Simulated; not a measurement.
# C₂H₂AlCl: reading failed and doubtful runs

2 inputs were typed for C₂H₂AlCl. Each is run as it stands; the log then has to tell whether the result can be used.

The runs use an electronic-structure code, Gaussian basis; the settings change from run to run.

### 1 The geometry

The structure was relaxed beforehand with PBE0-D4 in a triple-zeta def2 set.

SMILES `Cl[C]1=[CH][AlH]1`, 6 atoms, charge 0, spin multiplicity 1.

Atoms are counted from 1 here; the program's logs count them from 0.

Bond lengths: Cl1–C2 1.720 Å, C2–C3 1.359 Å, C2–Al4 1.856 Å, C3–Al4 1.863 Å, C3–H5 1.087 Å, Al4–H6 1.569 Å. Angles: Cl1–C2–C3 128.2°, Cl1–C2–Al4 163.0°, C3–C2–Al4 68.9°, C2–C3–Al4 68.3°, C2–C3–H5 128.8°, Al4–C3–H5 162.9°, C2–Al4–C3 42.9°, C2–Al4–H6 158.7°, C3–Al4–H6 158.4°.

### 2 Try 1

in.yaml reads:

```yaml
crystal:
  periodic: [false, false, false]
  atoms:
    - {symbol: Cl, position_ang: [-0.623366, -2.402426, 0.113798]}
    - {symbol: C, position_ang: [-0.311695, -0.714373, 0.004562]}
    - {symbol: C, position_ang: [0.874354, -0.067893, 0.150789]}
    - {symbol: D, position_ang: [-0.516887, 1.117898, -0.209815]}
    - {symbol: H, position_ang: [1.855312, -0.485027, 0.364290]}
    - {symbol: H, position_ang: [-1.235617, 2.487821, -0.469823]}
basis:
  gaussian: {orbitals: ANO-RCC-VTZP, fitting: {mean_field: def2-universal-jkfit}}
hamiltonian: {xc: {name: B3LYP}}
scf: {lower_state_search: off}
```

The run is started by

```
$ dft run in.yaml --threads 2 --pin off --events-out ev --progress --plain --max-ram 4352MiB
```

The program printed:

```text
Error: YAML parse error: error: line 7 column 16: `D` is not an element symbol (H … Og, case-exact)
 --> <input>:7:16
  |
5 |     - {symbol: C, position_ang: [-0.311695, -0.714373, 0.004562]}
6 |     - {symbol: C, position_ang: [0.874354, -0.067893, 0.150789]}
7 |     - {symbol: D, position_ang: [-0.516887, 1.117898, -0.209815]}
  |                ^ `D` is not an element symbol (H … Og, case-exact)
8 |     - {symbol: H, position_ang: [1.855312, -0.485027, 0.364290]}
9 |     - {symbol: H, position_ang: [-1.235617, 2.487821, -0.469823]}
  |
```

It took 0.05 s on 2 threads of Arm Neoverse V1, shared host.

What is wrong: The program refused the input. An element symbol is wrong. Cure: correct the symbol.

### 3 Try 2

in.yaml reads:

```yaml
crystal:
  periodic: [false, false, false]
  atoms:
    - {symbol: Cl, position_ang: [-0.623366, -2.402426, 0.113798]}
    - {symbol: C, position_ang: [-0.311695, -0.714373, 0.004562]}
    - {symbol: C, position_ang: [0.874354, -0.067893, 0.150789]}
    - {symbol: Al, position_ang: [-0.516887, 1.117898, -0.209815]}
    - {symbol: H, position_ang: [1.855312, -0.485027, 0.364290]}
    - {symbol: H, position_ang: [-1.235617, 2.487821, -0.469823]}
basis:
  gaussian: {orbitals: def2-mTZVPP}
magnetization: {spin_polarized: true, initial_magnetization: 3}
hamiltonian: {xc: {name: wB97X-V}}
accuracy: high
scf: {lower_state_search: full}
output: {forces: true}
```

The command is unchanged.

The program printed:

```text
Error: a molecule whose nuclei and cores have a total charge of 44 cannot have a net charge of 0 together with 3 unpaired electrons
```

Run time: 0.05 s. Hardware: 2 threads of Arm Neoverse V1, shared host.

Diagnosis: Refused before any calculation. The number of unpaired electrons doesn't fit the electron count. Cure: make charge and initial_magnetization agree: an even electron count takes an even number of unpaired electrons.

### 4 Summary

```csv
try,level,ended,cause,time
1,B3LYP/ANO-RCC-VTZP,refused,an element symbol is wrong,0.05 s
2,wB97X-V/def2-mTZVPP,refused,the number of unpaired electrons doesn't fit the electron count,0.05 s
```

In words: 2 refused. A refusal costs next to no computing time.
